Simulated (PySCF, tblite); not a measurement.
**C₆H₁₃BSe: geometry, infrared bands and NMR shifts**

What infrared bands and NMR shifts should C₆H₁₃BSe (`CB1C[Se]CC1(C)C`) show?

The runs use tblite 0.8.0 and PySCF 2.14.0, with density-fitted response routines of our own; the level of theory stands in each step. All values are computed, except where a source is named. Atoms count from 0, in the outputs and in this text.

### 1 The starting structure

21 atoms, charge 0, multiplicity 1; geometry from: force field or distance geometry start.

Bonds of the start (Å): C0–B1 1.60, B1–C2 1.58, C2–Se3 1.95, Se3–C4 1.96, C4–C5 1.51, C5–C6 1.50, C5–C7 1.53, C5–B1 1.56, C0–H8 1.10, C0–H9 1.11, C0–H10 1.11, C2–H11 1.10, C2–H12 1.11, C4–H13 1.10, C4–H14 1.10, C6–H15 1.08, C6–H16 1.12, C6–H17 1.11, C7–H18 1.12, C7–H19 1.12, C7–H20 1.11.

### 2 Optimising the geometry with GFN2-xTB

What the job is given:

```
{"job": {"kind": "relax", "xc": "GFN2-xTB", "basis": "xTB"}, "charge": 0, "multiplicity": 1}
C      1.905300     1.172900    -0.346200
B      0.947400    -0.099000    -0.219400
C      1.497300    -1.566100    -0.432800
Se    -0.035800    -2.600700     0.198900
C     -0.956400    -1.110200     1.074800
C     -0.569200    -0.009100     0.113500
C     -1.480100    -0.073700    -1.080900
C     -0.925500     1.301200     0.820800
H      2.656200     0.977500    -1.131600
H      1.313700     2.082800    -0.566300
H      2.440700     1.232200     0.627500
H      1.745600    -1.802600    -1.475200
H      2.328700    -1.806600     0.264900
H     -2.047000    -1.257400     1.083900
H     -0.501200    -0.997900     2.067000
H     -0.966400    -0.351900    -1.992000
H     -2.247300    -0.860700    -0.865000
H     -2.058900     0.865400    -1.230100
H     -1.298500     1.119300     1.864800
H     -1.722400     1.850600     0.261900
H     -0.035000     1.950900     0.961200
```

Started as:

```sh
$ OMP_NUM_THREADS=1 python probes_run.py task.json out
```

The driver reads the jobs from task.json and runs them one after another.

What it wrote:

```text
step      E/eV     max force
  0    -648.54650    2.355
  1    -648.85839    1.381
  2    -649.01018    0.605
  3    -649.07226    0.604
  4    -649.14021    0.423
  5    -649.16471    0.379
  6    -649.18594    0.289
  7    -649.20285    0.285
  8    -649.21768    0.316
  9    -649.22852    0.268
 10    -649.23532    0.175
 11    -649.23958    0.163
 12    -649.24324    0.119
 13    -649.24715    0.173
 14    -649.25188    0.172
 15    -649.25718    0.205
 16    -649.26239    0.201
 17    -649.26721    0.210
 18    -649.27137    0.163
 19    -649.27443    0.112
 20    -649.27676    0.100
 21    -649.27896    0.132
 22    -649.28144    0.165
 23    -649.28403    0.141
 24    -649.28625    0.095
 25    -649.28810    0.088
 26    -649.29012    0.128
 27    -649.29287    0.179
 28    -649.29633    0.188
 29    -649.30014    0.144
 30    -649.30426    0.142
 31    -649.30905    0.178
 32    -649.31425    0.186
 33    -649.31887    0.177
 34    -649.32224    0.138
 35    -649.32468    0.108
 36    -649.32703    0.146
 37    -649.33014    0.154
 38    -649.33326    0.186
 39    -649.33854    0.272
 40    -649.34428    0.221
 41    -649.35507    0.180
 42    -649.35792    0.220
 43    -649.36422    0.170
 44    -649.37375    0.324
 45    -649.37998    0.186
 46    -649.38412    0.171
 47    -649.39411    0.198
 48    -649.39771    0.167
 49    -649.40539    0.145
 50    -649.40906    0.127
 51    -649.41185    0.133
 52    -649.41503    0.119
 53    -649.41810    0.098
 54    -649.42006    0.097
 55    -649.42117    0.120
 56    -649.42256    0.095
 57    -649.42396    0.060
 58    -649.42500    0.052
 59    -649.42542    0.057
 60    -649.42614    0.054
 61    -649.42677    0.049
 62    -649.42715    0.029
 63    -649.42730    0.030
 64    -649.42746    0.032
 65    -649.42763    0.035
 66    -649.42781    0.033
 67    -649.42793    0.017
 68    -649.42801    0.016
 69    -649.42807    0.016
 70    -649.42814    0.017
 71    -649.42823    0.020
 72    -649.42836    0.025
 73    -649.42854    0.030
 74    -649.42878    0.032
 75    -649.42908    0.033
 76    -649.42944    0.041
 77    -649.42984    0.043
 78    -649.43020    0.037
 79    -649.43049    0.039
 80    -649.43074    0.043
 81    -649.43106    0.043
 82    -649.43158    0.055
 83    -649.43236    0.082
 84    -649.43337    0.100
 85    -649.43465    0.104
 86    -649.43639    0.104
 87    -649.43912    0.115
 88    -649.42510    0.629
 89    -649.44436    0.218
 90    -649.44792    0.153
 91    -649.43455    0.766
 92    -649.45503    0.110
 93    -649.45857    0.105
 94    -649.45561    0.699
 95    -649.46841    0.113
 96    -649.47281    0.136
 97    -649.47320    0.653
 98    -649.48413    0.136
 99    -649.48742    0.152
100    -649.49136    0.379
101    -649.49637    0.172
102    -649.50072    0.159
103    -649.51699    0.160
104    -649.52294    0.252
105    -649.52711    0.190
106    -649.53058    0.170
107    -649.53621    0.119
108    -649.53771    0.104
109    -649.54012    0.095
110    -649.54148    0.095
111    -649.54277    0.073
112    -649.54393    0.046
113    -649.54454    0.041
114    -649.54490    0.042
115    -649.54521    0.037
116    -649.54554    0.039
117    -649.54597    0.047
118    -649.54640    0.057
119    -649.54697    0.061
120    -649.54765    0.065
121    -649.54834    0.073
122    -649.54885    0.051
123    -649.54913    0.030
124    -649.54929    0.028
125    -649.54941    0.025
126    -649.54952    0.026
127    -649.54963    0.025
128    -649.54973    0.022
129    -649.54982    0.018
130    -649.54989    0.021
131    -649.54995    0.018
132    -649.55001    0.014
133    -649.55007    0.016
134    -649.55013    0.019
135    -649.55019    0.017
136    -649.55024    0.013
137    -649.55028    0.012
138    -649.55031    0.011
139    -649.55034    0.012
140    -649.55037    0.009
```

Along the way: (not every step is listed)

| step | energy from step 0 (eV) | largest force (eV/Å) |
| --- | --- | --- |
| 0 | 0.0000 | 2.3547 |
| 1 | -0.3119 | 1.3808 |
| 2 | -0.4637 | 0.6048 |
| 3 | -0.5258 | 0.6040 |
| 4 | -0.5937 | 0.4229 |
| 5 | -0.6182 | 0.3788 |
| 6 | -0.6394 | 0.2892 |
| 7 | -0.6563 | 0.2849 |
| 8 | -0.6712 | 0.3156 |
| 20 | -0.7303 | 0.1004 |
| 32 | -0.7677 | 0.1859 |
| 44 | -0.8272 | 0.3241 |
| 56 | -0.8761 | 0.0949 |
| 68 | -0.8815 | 0.0155 |
| 80 | -0.8842 | 0.0428 |
| 92 | -0.9085 | 0.1105 |
| 104 | -0.9764 | 0.2521 |
| 116 | -0.9990 | 0.0388 |
| 128 | -1.0032 | 0.0222 |
| 135 | -1.0037 | 0.0169 |
| 136 | -1.0037 | 0.0133 |
| 137 | -1.0038 | 0.0121 |
| 138 | -1.0038 | 0.0110 |
| 139 | -1.0038 | 0.0117 |
| 140 | -1.0039 | 0.0091 |

Distances of close pairs at the start and the end, largest changes first:

| bond | before (Å) | after (Å) | change (Å) |
| --- | --- | --- | --- |
| B1–C5 | 1.555 | 1.595 | +0.039 |
| C5–C6 | 1.503 | 1.541 | +0.038 |
| C7–H18 | 1.123 | 1.089 | -0.034 |
| C6–H16 | 1.120 | 1.089 | -0.031 |
| C7–H19 | 1.118 | 1.087 | -0.031 |
| C0–B1 | 1.597 | 1.568 | -0.029 |
| C2–Se3 | 1.954 | 1.982 | +0.028 |
| C6–H17 | 1.113 | 1.087 | -0.026 |

The next job starts from the end point, and lists it.

### 3 Vibrational analysis with GFN2-xTB

What the job is given:

```
{"job": {"kind": "ir", "xc": "GFN2-xTB", "basis": "xTB"}, "charge": 0, "multiplicity": 1}
C      1.778980     1.212656    -0.654647
B      0.929710    -0.044585    -0.258151
C      1.514155    -1.504610    -0.329708
Se     0.091178    -2.760864     0.241391
C     -0.883477    -1.248837     1.047463
C     -0.586894     0.014868     0.231337
C     -1.444012    -0.010697    -1.049185
C     -0.975863     1.242091     1.063503
H      2.567755     0.998889    -1.372240
H      1.176411     2.030289    -1.043597
H      2.269782     1.596703     0.240712
H      1.850181    -1.806899    -1.322837
H      2.365899    -1.642385     0.341228
H     -1.943982    -1.503349     1.069006
H     -0.524341    -1.144804     2.074315
H     -1.247194    -0.918097    -1.617283
H     -2.501590     0.010705    -0.790909
H     -1.223831     0.847006    -1.680390
H     -2.025262     1.193908     1.350387
H     -0.821361     2.152920     0.490354
H     -0.375164     1.302035     1.968779
```

What it wrote:

```text
mode    cm-1     km/mol
  1      56.3      1.75
  2      73.6      0.96
  3     108.7      2.39
  4     148.3      1.24
  5     203.0      0.10
  6     219.0      0.22
  7     233.1      0.07
  8     280.0      0.82
  9     295.2      0.57
 10     343.0      0.94
 11     364.9      0.39
 12     404.2      2.49
 13     464.0      1.98
 14     594.4      4.57
 15     616.8      8.58
 16     634.0      9.07
 17     664.2      0.04
 18     810.2    106.32
 19     822.9     15.24
 20     840.9      0.04
 21     903.7      1.61
 22     962.8      2.61
 23     966.1      0.57
 24     976.2     12.88
 25    1009.5     13.67
 26    1056.0     27.40
 27    1059.3     71.80
 28    1089.5     57.66
 29    1151.6      0.20
 30    1168.4     87.61
 31    1200.9      0.58
 32    1221.5     14.53
 33    1254.7     24.79
 34    1383.1     33.60
 35    1399.3      4.15
 36    1404.2     19.67
 37    1416.4      2.34
 38    1444.0      1.31
 39    1474.6      3.77
 40    1486.8      0.32
 41    1490.3      0.72
 42    1496.1      3.28
 43    1506.1      3.34
 44    1507.0      2.72
 45    2936.2      8.80
 46    2940.7     29.15
 47    2968.1      2.17
 48    2970.1     32.84
 49    2994.3     14.05
 50    3009.0      8.55
 51    3014.3     66.53
 52    3021.7     29.31
 53    3026.9     26.24
 54    3030.1     16.25
 55    3033.5     21.28
 56    3035.6     27.12
 57    3039.5     59.37
```

Which atoms move in the most intense modes:

| cm⁻¹ | km/mol | atoms |
| --- | --- | --- |
| 810 | 106.3 | H10 28 %, B1 24 %, C0 12 % |
| 1059 | 71.8 | B1 33 %, H13 10 % |
| 1090 | 57.7 | B1 26 %, H12 25 %, H11 22 % |
| 1168 | 87.6 | B1 35 %, C2 16 %, H11 10 % |
| 1383 | 33.6 | H10 32 %, H9 26 %, H8 24 %, C0 18 % |
| 2970 | 32.8 | H13 52 %, H11 34 % |
| 3014 | 66.5 | H18 72 %, H16 14 % |
| 3040 | 59.4 | H19 71 %, H17 10 % |

### 4 Shielding tensors: PBE0/pcSseg-1

Settings changed since step 3:

```diff
@@ -1,2 +1,2 @@
-{"job": {"kind": "ir", "xc": "GFN2-xTB", "basis": "xTB"}, "charge": 0, "multiplicity": 1}
+{"job": {"kind": "nmr", "xc": "PBE0", "basis": "pcSseg-1"}, "charge": 0, "multiplicity": 1}
 C      1.778980     1.212656    -0.654647
```

Level: GIAO PBE0/pcSseg-1 NMR shielding, non-relativistic, gas phase.

What it wrote:

```text
coarse grid: 75728 points
cycle   1  E = -2661.9140287040  dE = -2.929e-01  |g| = 7.976e-01  |ddm| = 4.169e+00
cycle   2  E = -2661.9019423920  dE =  1.209e-02  |g| = 6.488e-01  |ddm| = 9.206e-01
cycle   3  E = -2661.9754387139  dE = -7.350e-02  |g| = 1.688e-01  |ddm| = 6.949e-01
cycle   4  E = -2661.9826853098  dE = -7.247e-03  |g| = 4.605e-02  |ddm| = 2.525e-01
cycle   5  E = -2661.9832460080  dE = -5.607e-04  |g| = 1.117e-02  |ddm| = 5.375e-02
cycle   6  E = -2661.9832738986  dE = -2.789e-05  |g| = 1.628e-03  |ddm| = 1.168e-02
cycle   7  E = -2661.9832744289  dE = -5.303e-07  |g| = 9.227e-04  |ddm| = 2.732e-03
final grid: 161368 points
cycle   8  E = -2661.9833048017  dE =  3.161e-08  |g| = 1.295e-03  |ddm| = 4.467e-03
cycle   9  E = -2661.9833043139  dE =  4.878e-07  |g| = 1.865e-03  |ddm| = 2.965e-03
cycle  10  E = -2661.9833052315  dE = -9.176e-07  |g| = 1.406e-04  |ddm| = 1.821e-03
cycle  11  E = -2661.9833052353  dE = -3.860e-09  |g| = 1.246e-05  |ddm| = 1.368e-04
cycle  12  E = -2661.9833052353  dE = -1.728e-11  |g| = 7.584e-06  |ddm| = 2.143e-05
converged SCF energy = -2661.9833052353

GIAO shielding tensors (ppm)
atom      isotropic    diamagn.    paramagn.     s11        s22        s33       span
  0 C      178.674     252.890     -74.216    158.245    184.100    193.677     35.432
  1 B        8.802     186.343    -177.540    -42.217    -29.067     97.691    139.907
  2 C      154.251     253.327     -99.077    123.796    156.161    182.795     59.000
  3 Se    1624.938    2998.322   -1373.384   1146.622   1422.178   2306.015   1159.394
  4 C      135.307     247.307    -112.000     87.322    147.903    170.697     83.375
  5 C      142.216     246.426    -104.210    124.905    148.734    153.010     28.105
  6 C      165.270     248.121     -82.851    146.660    159.579    189.570     42.910
  7 C      161.207     246.378     -85.171    146.586    150.570    186.466     39.879
  8 H       30.612      29.661       0.951     25.989     29.405     36.443     10.454
  9 H       30.577      31.754      -1.177     26.002     30.750     34.978      8.976
 10 H       31.299      29.798       1.500     27.209     28.978     37.709     10.500
 11 H       29.121      30.609      -1.488     22.839     27.586     36.939     14.100
 12 H       28.715      30.258      -1.543     21.275     27.886     36.984     15.709
 13 H       29.413      31.501      -2.088     24.021     28.319     35.901     11.880
 14 H       28.478      31.377      -2.900     20.837     29.630     34.965     14.128
 15 H       29.913      30.483      -0.570     23.293     31.373     35.073     11.780
 16 H       30.968      31.087      -0.119     27.522     28.002     37.379      9.857
 17 H       31.203      31.460      -0.256     26.287     29.275     38.049     11.762
 18 H       30.722      30.807      -0.084     26.486     28.705     36.976     10.490
 19 H       30.261      31.349      -1.088     26.018     28.449     36.317     10.300
 20 H       30.786      31.121      -0.335     26.850     27.926     37.581     10.731
```

Wall time 94 s (1 thread of Arm Neoverse N1, shared host); peak memory 1.1 GiB.

The references, computed at this level on geometries of the same kind, shield at (ppm): ¹H TMS 31.72, ¹³C TMS 186.9, ¹¹B BF3·OEt2 100.1, ⁷⁷Se Me2Se 1758. Their shielding less the atom's gives the shift. The references are single molecules in the gas phase. Atoms listed in one row are averaged.

| atoms | environment | σ (ppm) | δ (ppm) |
| --- | --- | --- | --- |
| C4 | sp3 CH2 bonded to Se | 135.3 | 51.6 |
| C5 | fully substituted sp3 carbon bonded to B | 142.2 | 44.7 |
| C2 | sp3 CH2 bonded to B and Se | 154.3 | 32.7 |
| C6, C7 | methyl carbon | 163.2 | 23.7 |
| C0 | methyl carbon bonded to B | 178.7 | 8.3 |
| H11, H12 | hydrogen on an sp3 CH2 bonded to B and Se | 28.92 | 2.80 |
| H13, H14 | hydrogen on an sp3 CH2 bonded to Se | 28.95 | 2.77 |
| H15, H16, H17, H18, H19, H20 | hydrogen on a methyl carbon | 30.64 | 1.07 |
| H8, H9, H10 | hydrogen on a methyl carbon bonded to B | 30.83 | 0.89 |
| B1 | boron bonded to 3 C, in a 5-membered ring | 8.8 | 91.3 |
| Se3 | selenium bonded to 2 C, in a 5-membered ring | 1625 | 133 |

The run also stored atomic charges by several schemes (e):

| atoms | Mulliken | IAO | Hirshfeld | ESP fit |
| --- | --- | --- | --- | --- |
| C0 | -0.50 | -0.57 | -0.19 | -0.76 |
| B1 | 0.67 | 0.34 | 0.21 | 0.54 |
| C2 | -0.52 | -0.51 | -0.16 | -0.30 |
| Se3 | -0.14 | 0.08 | 0.00 | -0.21 |
| C4 | -0.16 | -0.36 | -0.09 | -0.30 |
| C5 | -0.73 | -0.09 | -0.05 | 0.24 |
| C6, C7 | -0.16 | -0.41 | -0.12 | -0.43 |

Mayer bond orders: C0–B1 1.09, B1–C2 0.93, C2–Se3 1.05, Se3–C4 1.01, C4–C5 0.99, C5–C6 1.00, C5–C7 1.04, C5–B1 0.86.

Ring of atoms B1, C2, Se3, C4, C5: NICS(0) -3.4, NICS(1) -3.3, NICS(1)zz -1.9 ppm (means of both faces).

### 5 Results

| quantity | value |
| --- | --- |
| strongest single infrared mode (GFN2-xTB) | 810 cm⁻¹, 106 km/mol |
| zero-point energy (GFN2-xTB) | 110.4 kcal/mol |
| ¹³C shifts against TMS (PBE0/pcSseg-1, means over atoms taken as alike) | 51.6, 44.7, 32.7, 23.7, 8.3 ppm |
| ¹H shifts against TMS (PBE0/pcSseg-1, means over atoms taken as alike) | 2.80, 2.77, 1.07, 0.89 ppm |
| ¹¹B shifts against BF3·OEt2 (PBE0/pcSseg-1) | 91.3 ppm |
| ⁷⁷Se shifts against Me2Se (PBE0/pcSseg-1) | 133 ppm |

**Reading.** The optimisation took 140 steps and gained 1.004 eV; among the close pairs (by a distance rule), B1–C5 changed most, from 1.555 to 1.595 Å. All 57 modes are real, so the xTB geometry is a minimum. The strongest single mode, at 810 cm⁻¹, is spread over many atoms; the largest shares are those of H10, B1. GFN2-xTB is a fitted tight-binding method: band positions and strengths are rough. Its intensities can rank the bands wrongly. At PBE0/pcSseg-1: Shielding is most anisotropic at Se3 (span 1159 ppm, paramagnetic term -1373 ppm). Spin-orbit coupling is left out, which matters for shieldings and couplings at and beside the heavy atoms.
